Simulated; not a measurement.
# GaP (ordered beta-tin type): the structure under pressure, part 2 of 3

The task, for GaP (ordered beta-tin type): follow the structure under pressure.

DFT r2SCAN, scalar-relativistic, plane waves, PAW.

## 3. Cell and atoms relaxed at 18 GPa

It takes the final geometry of step 2.

input.yaml reads:

```yaml
crystal:
  lattice:
    - [-2.3035558024, 2.3035558024, 1.2870727889]
    - [2.3035558024, -2.3035558024, 1.2870727889]
    - [2.3035558024, 2.3035558024, -1.2870727889]
  atoms:
    - { symbol: Ga, position: [0.0, 0.0, 0.0] }
    - { symbol: P, position: [0.75, 0.25, 0.5] }
scf:
  occupations: { method: gaussian, width: 0.1 }
output:
  forces: true
  stress: true
  eigenvalues: true
hamiltonian:
  xc: r2scan
basis:
  ecutwfc: 500
kpoints:
  mp_grid: { grid: [16, 16, 16] }
relax:
  f_tol: 0.005
  max_steps: 60
  cell: { stress_tol: 0.05, p_target: 18 }
```

Command:

```
$ dft run input.yaml --threads 4 --pin off --max-ram 10240MiB --backend cpu --events-out ev --progress --plain --runs-dir out
```

The program printed:

```text
Warning: RAYON_NUM_THREADS=4 ignored (pool sized by the plan → 4); use --threads N
Engine: dft, x86_64-unknown-linux-gnu
Pseudopotentials: kind: paw
Pseudopotential: Ga, paw, valence charge 13, recommended cutoff 500 eV (meta_gga), Ga.paw
Pseudopotential: P, paw, valence charge 5, recommended cutoff 500 eV (meta_gga), P.paw
Functional definition: r2SCAN
  parameter k0 = 0.174
  parameter k1 = 0.065
  parameter a1 = 4.9479
  exchange = r2scan_x(k0 = k0, k1 = k1, a1 = a1)
  correlation = r2scan_c
Crystal: 2 atoms, lattice volume = 27.319 Å³
Basis set: ecut = 500 eV, 705 PW (Γ), exchange–correlation on 108×108×108 points (64 copies of the dense FFT grid, shifted against one another)
Bands: 13, of which v1, the nominal top of the filled ones, is band 9 counted from 1 (8 counted from 0)
Symmetry: 8 space group operations
Space group: I-4m2 (ITA 119), of the structure as read, at distance tolerance 3.0e-5 Å
k-points: 349 of 4096 (time reversal used)
Non-local potential: Ga, projectors of the file, l = 0: 2, l = 1: 2, l = 2: 3, l = 3: 1
Non-local potential: P, projectors of the file, l = 0: 2, l = 1: 2, l = 2: 2
PAW form: soft (Blöchl's): semilocal exchange-correlation on the pseudo side does not see the compensation charge
PAW frozen core: Ga, regenerated for the run's functional (the file was generated under x = pbe(κ = 0.804, μ = 0.2195149727645171), c = pbe(β = 0.06672455060314922))
PAW frozen core: P, regenerated for the run's functional (the file was generated under x = pbe(κ = 0.804, μ = 0.2195149727645171), c = pbe(β = 0.06672455060314922))
PAW one-centre angular grid: Ga, 590 points (default); XC on 160 Gauss nodes
PAW one-centre angular grid: P, 302 points (default); XC on 160 Gauss nodes
Initial density: superposition of atomic densities (neutral atoms: chi_scale 0, normalization atom), corrected by the library's trained network
Initial wavefunctions: pseudopotential atomic-orbital guess
Functional: x = r2scan, c = r2scan; τ floored in thin density (d = 2e-4 eV/Å³)
SCF iter   1: F=—  HF=-4548.877103 eV  |F-HF|=—  |Δ(HF+E_count)|=         —  Δρ=1.05e-2  dr2=1.76e-2  dr2_τ=1.03e-2  ethr=1.77e-3  ⟨swp⟩=6.0  Hψ=29356  notcnv=0
preconditioner: auto → none  [metal: Δε(μ)=0.013 eV  Ē_g=17.481 eV  σ=0.100 eV  W_gap=0.07  n_scr=4 (ndim 8)  ℏωp=30.1 eV  f_vac=0.000  D(μ)=0.39/eV (n_scr^D=0)  sad-step TF]
SCF iter   2: F=—  HF=-4548.934548 eV  |F-HF|=—  |Δ(HF+E_count)|=   5.74e-2  Δρ=3.35e-3  dr2=1.50e-3  dr2_τ=1.26e-4  ethr=9.76e-5  ⟨swp⟩=2.0  Hψ=11805  notcnv=0  defer=61
SCF iter   3: F=—  HF=-4548.934590 eV  |F-HF|=—  |Δ(HF+E_count)|=   4.23e-5  Δρ=2.32e-3  dr2=6.78e-4  dr2_τ=2.13e-5  ethr=8.31e-6  ⟨swp⟩=2.0  Hψ=6340  notcnv=0  defer=61
SCF iter   4: F=—  HF=-4548.934980 eV  |F-HF|=—  |Δ(HF+E_count)|=   3.90e-4  Δρ=4.88e-4  dr2=1.11e-4  dr2_τ=3.04e-6  ethr=3.77e-6  ⟨swp⟩=2.0  Hψ=5970  notcnv=0  defer=61
SCF iter   5: F=—  HF=-4548.934951 eV  |F-HF|=—  |Δ(HF+E_count)|=   2.88e-5  Δρ=6.75e-5  dr2=1.52e-6  dr2_τ=2.91e-8  ethr=6.15e-7  ⟨swp⟩=2.0  Hψ=5436  notcnv=0  defer=61
SCF iter   6: F=—  HF=-4548.934951 eV  |F-HF|=—  |Δ(HF+E_count)|=   1.93e-7  Δρ=2.24e-5  dr2=1.04e-7  dr2_τ=2.97e-9  ethr=8.44e-9  ⟨swp⟩=2.0  Hψ=7621  notcnv=0  defer=61
SCF iter   7: F=-4548.934951 eV  HF=-4548.934951 eV  |F-HF|=4.42e-9  |Δ(HF+E_count)|=   9.53e-8  Δρ=5.01e-6  dr2=8.81e-9  dr2_τ=9.24e-11  ethr=5.56e-10  ⟨swp⟩=5.8  Hψ=21288  notcnv=0
SCF 1 converged in 7 iterations: F = -4548.934951 eV  dr2 = 8.81e-9
relax step   1: F+E_penalty+E_count = -4548.93495118 eV  Δ(F+E_penalty+E_count) = +0.000e0 eV  max|allowed force component| = 5.551e-17 eV/Å  Δτ_max = 0.0000 Å  P = +23.992 GPa  Ω = 27.319 Å³  (7 SCF iters, dr2 threshold 1.00e-7 eV, accepted)
Crystal: 2 atoms, lattice volume = 28.154 Å³
Basis set: ecut = 500 eV, 737 PW (Γ), exchange–correlation on 108×108×108 points (64 copies of the dense FFT grid, shifted against one another)
Initial density: handed on by an earlier stage of this run
Initial wavefunctions: those handed on with the density
iter 1 solved again at ethr=1.94e-6 eV; its pass at ethr=3.10e-3 eV (dr2=3.49e-4 eV) is discarded
SCF iter   1: F=—  HF=-4549.036804 eV  |F-HF|=—  |Δ(HF+E_count)|=         —  Δρ=1.35e-3  dr2=3.52e-4  dr2_τ=1.83e-3  ethr=1.94e-6  ⟨swp⟩=2.3  Hψ=34410  notcnv=0
preconditioner: auto → none  [metal: Δε(μ)=0.017 eV  Ē_g=17.154 eV  σ=0.100 eV  W_gap=0.10  n_scr=4 (ndim 8)  ℏωp=29.7 eV  f_vac=0.000  D(μ)=0.45/eV (n_scr^D=0)]
SCF iter   2: F=—  HF=-4549.045463 eV  |F-HF|=—  |Δ(HF+E_count)|=   8.66e-3  Δρ=1.04e-3  dr2=4.18e-4  dr2_τ=1.22e-5  ethr=1.94e-6  ⟨swp⟩=2.0  Hψ=7809  notcnv=0
SCF iter   3: F=—  HF=-4549.045392 eV  |F-HF|=—  |Δ(HF+E_count)|=   7.07e-5  Δρ=5.57e-4  dr2=6.66e-5  dr2_τ=1.22e-6  ethr=1.94e-6  ⟨swp⟩=2.0  Hψ=5446  notcnv=0
SCF iter   4: F=—  HF=-4549.045427 eV  |F-HF|=—  |Δ(HF+E_count)|=   3.48e-5  Δρ=2.32e-4  dr2=1.09e-5  dr2_τ=1.42e-7  ethr=3.70e-7  ⟨swp⟩=2.0  Hψ=7688  notcnv=0
SCF iter   5: F=—  HF=-4549.045422 eV  |F-HF|=—  |Δ(HF+E_count)|=   5.14e-6  Δρ=9.72e-5  dr2=5.49e-6  dr2_τ=5.62e-8  ethr=6.03e-8  ⟨swp⟩=2.4  Hψ=6999  notcnv=0
SCF iter   6: F=-4549.045420 eV  HF=-4549.045420 eV  |F-HF|=7.93e-8  |Δ(HF+E_count)|=   1.72e-6  Δρ=1.91e-5  dr2=1.50e-7  dr2_τ=1.72e-9  ethr=1.11e-9  ⟨swp⟩=4.9  Hψ=24629  notcnv=0
SCF 2 converged in 6 iterations: F = -4549.045420 eV  dr2 = 1.50e-7
relax step   2: F+E_penalty+E_count = -4549.04542020 eV  Δ(F+E_penalty+E_count) = -1.105e-1 eV  max|allowed force component| = 5.725e-17 eV/Å  Δτ_max = 0.0000 Å  P = +18.630 GPa  Ω = 28.154 Å³  energy of the carried Pulay correction = -3.252e-4 eV  (6 SCF iters, dr2 threshold 2.00e-7 eV, accepted)
Crystal: 2 atoms, lattice volume = 28.258 Å³
iter 1 solved again at ethr=4.84e-8 eV; its pass at ethr=3.10e-3 eV (dr2=8.70e-6 eV) is discarded
SCF iter   1: F=—  HF=-4549.057097 eV  |F-HF|=—  |Δ(HF+E_count)|=         —  Δρ=1.74e-4  dr2=7.83e-6  dr2_τ=2.63e-5  ethr=4.84e-8  ⟨swp⟩=2.1  Hψ=31115  notcnv=0
preconditioner: auto → none  [metal: Δε(μ)=0.008 eV  Ē_g=17.121 eV  σ=0.100 eV  W_gap=0.04  n_scr=4 (ndim 8)  ℏωp=29.6 eV  f_vac=0.000  D(μ)=0.45/eV (n_scr^D=0)]
SCF iter   2: F=—  HF=-4549.057219 eV  |F-HF|=—  |Δ(HF+E_count)|=   1.23e-4  Δρ=1.24e-4  dr2=6.17e-6  dr2_τ=2.05e-7  ethr=4.35e-8  ⟨swp⟩=2.0  Hψ=7641  notcnv=0
SCF iter   3: F=—  HF=-4549.057218 eV  |F-HF|=—  |Δ(HF+E_count)|=   1.08e-6  Δρ=6.95e-5  dr2=1.11e-6  dr2_τ=2.43e-8  ethr=3.43e-8  ⟨swp⟩=2.0  Hψ=5445  notcnv=0
SCF iter   4: F=—  HF=-4549.057219 eV  |F-HF|=—  |Δ(HF+E_count)|=   6.01e-7  Δρ=3.07e-5  dr2=2.10e-7  dr2_τ=2.81e-9  ethr=6.14e-9  ⟨swp⟩=2.0  Hψ=7685  notcnv=0
SCF iter   5: F=-4549.057219 eV  HF=-4549.057219 eV  |F-HF|=7.49e-8  |Δ(HF+E_count)|=   8.99e-8  Δρ=1.30e-5  dr2=9.93e-8  dr2_τ=9.92e-10  ethr=1.11e-9  ⟨swp⟩=5.4  Hψ=21809  notcnv=0
SCF 3 converged in 5 iterations: F = -4549.057219 eV  dr2 = 9.93e-8
relax step   3: F+E_penalty+E_count = -4549.05721866 eV  Δ(F+E_penalty+E_count) = -1.180e-2 eV  max|allowed force component| = 5.725e-17 eV/Å  Δτ_max = 0.0000 Å  P = +18.032 GPa  Ω = 28.258 Å³  energy of the carried Pulay correction = -3.645e-4 eV  (5 SCF iters, dr2 threshold 2.00e-7 eV, accepted)
Crystal: 2 atoms, lattice volume = 28.265 Å³
iter 1 solved again at ethr=3.50e-9 eV; its pass at ethr=3.10e-3 eV (dr2=6.29e-7 eV) is discarded
SCF iter   1: F=—  HF=-4549.058074 eV  |F-HF|=—  |Δ(HF+E_count)|=         —  Δρ=3.62e-5  dr2=6.29e-7  dr2_τ=2.26e-7  ethr=3.50e-9  ⟨swp⟩=2.0  Hψ=31120  notcnv=0
preconditioner: auto → none  [metal: Δε(μ)=0.026 eV  Ē_g=17.119 eV  σ=0.100 eV  W_gap=0.14  n_scr=4 (ndim 8)  ℏωp=29.6 eV  f_vac=0.000  D(μ)=0.45/eV (n_scr^D=0)]
SCF iter   2: F=—  HF=-4549.058075 eV  |F-HF|=—  |Δ(HF+E_count)|=   5.97e-7  Δρ=1.40e-5  dr2=8.06e-8  dr2_τ=4.13e-9  ethr=3.50e-9  ⟨swp⟩=2.1  Hψ=6163  notcnv=0
SCF iter   3: F=-4549.058075 eV  HF=-4549.058075 eV  |F-HF|=2.43e-9  |Δ(HF+E_count)|=   2.12e-8  Δρ=5.50e-6  dr2=6.29e-9  dr2_τ=1.06e-10  ethr=1.20e-10  ⟨swp⟩=5.7  Hψ=21103  notcnv=0
SCF 4 converged in 3 iterations: F = -4549.058075 eV  dr2 = 6.29e-9
relax step   4: F+E_penalty+E_count = -4549.05807454 eV  Δ(F+E_penalty+E_count) = -8.559e-4 eV  max|allowed force component| = 5.551e-17 eV/Å  Δτ_max = 0.0000 Å  P = +17.991 GPa  Ω = 28.265 Å³  energy of the carried Pulay correction = -3.672e-4 eV  (3 SCF iters, dr2 threshold 2.16e-8 eV, accepted)
Initial wavefunctions: pseudopotential atomic-orbital guess (no wavefunctions were taken with the density)
iter 1 solved again at ethr=5.56e-7 eV; its pass at ethr=3.10e-3 eV (dr2=1.00e-4 eV) is discarded
SCF iter   1: F=—  HF=-4549.058395 eV  |F-HF|=—  |Δ(HF+E_count)|=         —  Δρ=1.87e-4  dr2=4.43e-7  dr2_τ=1.69e-7  ethr=5.56e-7  ⟨swp⟩=2.5  Hψ=40020  notcnv=0
SCF iter   2: F=—  HF=-4549.058446 eV  |F-HF|=—  |Δ(HF+E_count)|=   5.07e-5  Δρ=9.68e-5  dr2=1.95e-7  dr2_τ=3.60e-7  ethr=2.46e-9  ⟨swp⟩=2.0  Hψ=7729  notcnv=0
SCF iter   3: F=—  HF=-4549.058464 eV  |F-HF|=—  |Δ(HF+E_count)|=   1.78e-5  Δρ=1.77e-5  dr2=3.51e-8  dr2_τ=1.13e-8  ethr=1.08e-9  ⟨swp⟩=2.0  Hψ=7680  notcnv=0
SCF iter   4: F=—  HF=-4549.058464 eV  |F-HF|=—  |Δ(HF+E_count)|=   4.95e-7  Δρ=5.19e-6  dr2=1.22e-9  dr2_τ=7.49e-10  ethr=1.95e-10  ⟨swp⟩=2.0  Hψ=7682  notcnv=0
SCF iter   5: F=—  HF=-4549.058464 eV  |F-HF|=—  |Δ(HF+E_count)|=   3.90e-8  Δρ=7.33e-7  dr2=5.26e-11  dr2_τ=1.29e-11  ethr=6.78e-12  ⟨swp⟩=2.6  Hψ=7423  notcnv=0
SCF iter   6: F=-4549.058464 eV  HF=-4549.058464 eV  |F-HF|=3.64e-12  |Δ(HF+E_count)|=  6.13e-10  Δρ=1.49e-7  dr2=3.84e-12  dr2_τ=8.56e-14  ethr=1.00e-12  ⟨swp⟩=7.1  Hψ=23877  notcnv=0
SCF 5 converged in 6 iterations: F = -4549.058464 eV  dr2 = 3.84e-12
relax step   5: F+E_penalty+E_count = -4549.05846433 eV  Δ(F+E_penalty+E_count) = -3.898e-4 eV  max|allowed force component| = 5.378e-17 eV/Å  Δτ_max = 0.0000 Å  P = +17.998 GPa  Ω = 28.265 Å³  stress off target by 3.90e-2 GPa  SCF on the basis re-selected at this cell (its energy is not comparable with the rows above)  (6 SCF iters)
basis re-selected at this cell: Δ(F+E_penalty+E_count) = -3.898e-4 eV, ΔP = +0.007 GPa vs the last step (what re-selecting the basis moved, of the pressure what is left beyond the Pulay correction that the steps carried, after the strain that the cell walked since its last selection, with what the two solves' SCF thresholds leave and, on support functions, any second-order correction that the steps lacked; it is no measure of the basis error at this ecutwfc). This SCF's stress stands 3.90e-2 GPa from its target on what of the cell is left free (relax.cell.stress_tol is 5.00e-2 GPa) and its largest allowed force component is 5.38e-17 eV/Å (relax.f_tol is 5.00e-3 eV/Å): within both
SCF converged after 6 iterations
Free energy (F): -4549.058464 eV
Harris-Foulkes:  -4549.058464 eV  (|F-HF|=3.64e-12)
Internal energy: -4549.056232 eV  (E = F + TS)
E sigma→0 (E₀):  -4549.057348 eV
Entropy (-TS):   -0.002232 eV (-1.116 meV/atom)
Fermi energy:    12.812171 eV
--- Per-component energies (eV) ---
  E_band       = 19.111889
  E_kinetic    = 190.429285
  E_local      = -1857.285934  (includes V_loc(G=0)·N_el)
  E_nonlocal   = 459.380824
  E_hartree    = 889.278183
  E_xc         = -123.549295
  E_vxc        = -128.688212  (∫ρ·V_xc dr)
  E_paw        = -2577.879715  (= ΣΔE_a)
  E_vpaw       = -429.569387  (= ΣTr[D̂ρ^β])
  E_aug_tail   = -0.000038  (compensation charges beyond the density's cutoff)
  E_vtau       = 6.288988  (kinetic-family band-sum trace: ∫τ·v_τ [+ j·A + Jᵃ·Aᵃ] dr)
  E_ewald      = -1528.685632
  E_core_change = -0.743912  (= ΣΔE_core)
  E_smearing   = -0.002232  (= −TS)
  E_closure    = -0.000000  (closes the sum)
  Σ components = -4549.058464   (vs F -4549.058464, Δ=0.00e0)
--- Forces (eV/Å), atoms counted from 1 ---
  atom   1  Ga    -0.00000000     0.00000000     0.00000000
  atom   2  P     -0.00000000     0.00000000     0.00000000
  max |Σ_I F_I| component: 1.14e-16 eV/Å
--- Stress (GPa, compression-positive) ---
       17.978221       0.000000       0.000000
        0.000000      17.978221       0.000000
        0.000000       0.000000      18.038974
  P = ⅓ Tr σ = 17.9985 GPa (179.985 kbar)
--- Band table (eV; the first three rows and the last of 349) ---
  k-point 0: bands = ["-3.5861", "-3.2064", "-3.0940", "-3.0636", "-2.9057", "-2.9057", "9.3852", "9.3852", "10.7200", "15.9749", "18.8804", "23.3164", "23.3164"]
  k-point 1: bands = ["-3.5563", "-3.1874", "-3.0916", "-3.0671", "-2.9044", "-2.9040", "8.5937", "9.4413", "11.3845", "16.2208", "18.8262", "22.0568", "22.9829"]
  k-point 2: bands = ["-3.4884", "-3.1191", "-3.0790", "-3.0768", "-2.9010", "-2.8948", "7.3486", "9.6079", "12.2522", "16.9397", "18.6621", "20.7507", "22.2831"]
  k-point 348: bands = ["-3.5721", "-3.3983", "-2.9248", "-2.8802", "-2.8802", "1.4532", "4.9896", "4.9896", "5.5726", "17.2926", "19.5430", "26.9236", "26.9236"]
--- Relaxed structure (4 steps of the walk, 4 accepted, 1 SCFs on fresh bases) ---
  F+E_penalty+E_count = -4549.05846433 eV   max|allowed force component| = 5.378e-17 eV/Å   (the final SCF, on the basis selected at the relaxed cell)
  cell:  # Å, volume = 28.2654 Å³
    - [-2.325855436905974, 2.325855436905974, 1.3062607162170174]
    - [2.325855436905974, -2.325855436905974, 1.3062607162170174]
    - [2.325855436905974, 2.325855436905974, -1.3062607162170174]
  atoms:
    - { symbol: Ga, position: [4.061952839517376e-36, -1.2541024244218473e-34, -1.2134828960266734e-34] }
    - { symbol: P, position: [0.7499999999999999, 0.24999999999999994, 0.49999999999999994] }
```

Run time: 52 s. Hardware: 4 threads of Intel Xeon at 2.70GHz, shared host; peak memory 0.65 GiB.

The steps of the relaxation:

| step | energy from step 1 (eV/cell) | largest force component (eV/Å) | pressure (GPa) | volume (Å³) |
| --- | --- | --- | --- | --- |
| 1 | 0.0000 | 0.0000 | 23.99 | 27.32 |
| 2 | -0.1105 | 0.0000 | 18.63 | 28.15 |
| 3 | -0.1223 | 0.0000 | 18.03 | 28.26 |
| 4 | -0.1231 | 0.0000 | 17.99 | 28.27 |
| 5 | -0.1235 | 0.0000 | 18.00 | 28.27 |

Step 1 is the start. Step 5 repeats the geometry before it on a plane-wave basis chosen anew for that cell, so its energy need not be comparable with the rows above.

Lengths and angles in the start's conventional setting:

«Before» is this run's own start.

|  | before | after | change |
| --- | --- | --- | --- |
| a (Å) | 4.607 | 4.652 | +1.0 % |
| b (Å) | 4.607 | 4.652 | +1.0 % |
| c (Å) | 2.574 | 2.613 | +1.5 % |
| volume (Å³/atom) | 13.66 | 14.13 | +3.5 % |
| shortest distance (Å) | 2.392 | 2.416 | +1.0 % |
| space group (0.01 Å) | I-4m2 | I-4m2 | same |

Forces and stress were held to the start's 8 operations: a distortion of lower symmetry was not tested.

(Part 2 of 3 ends here.)
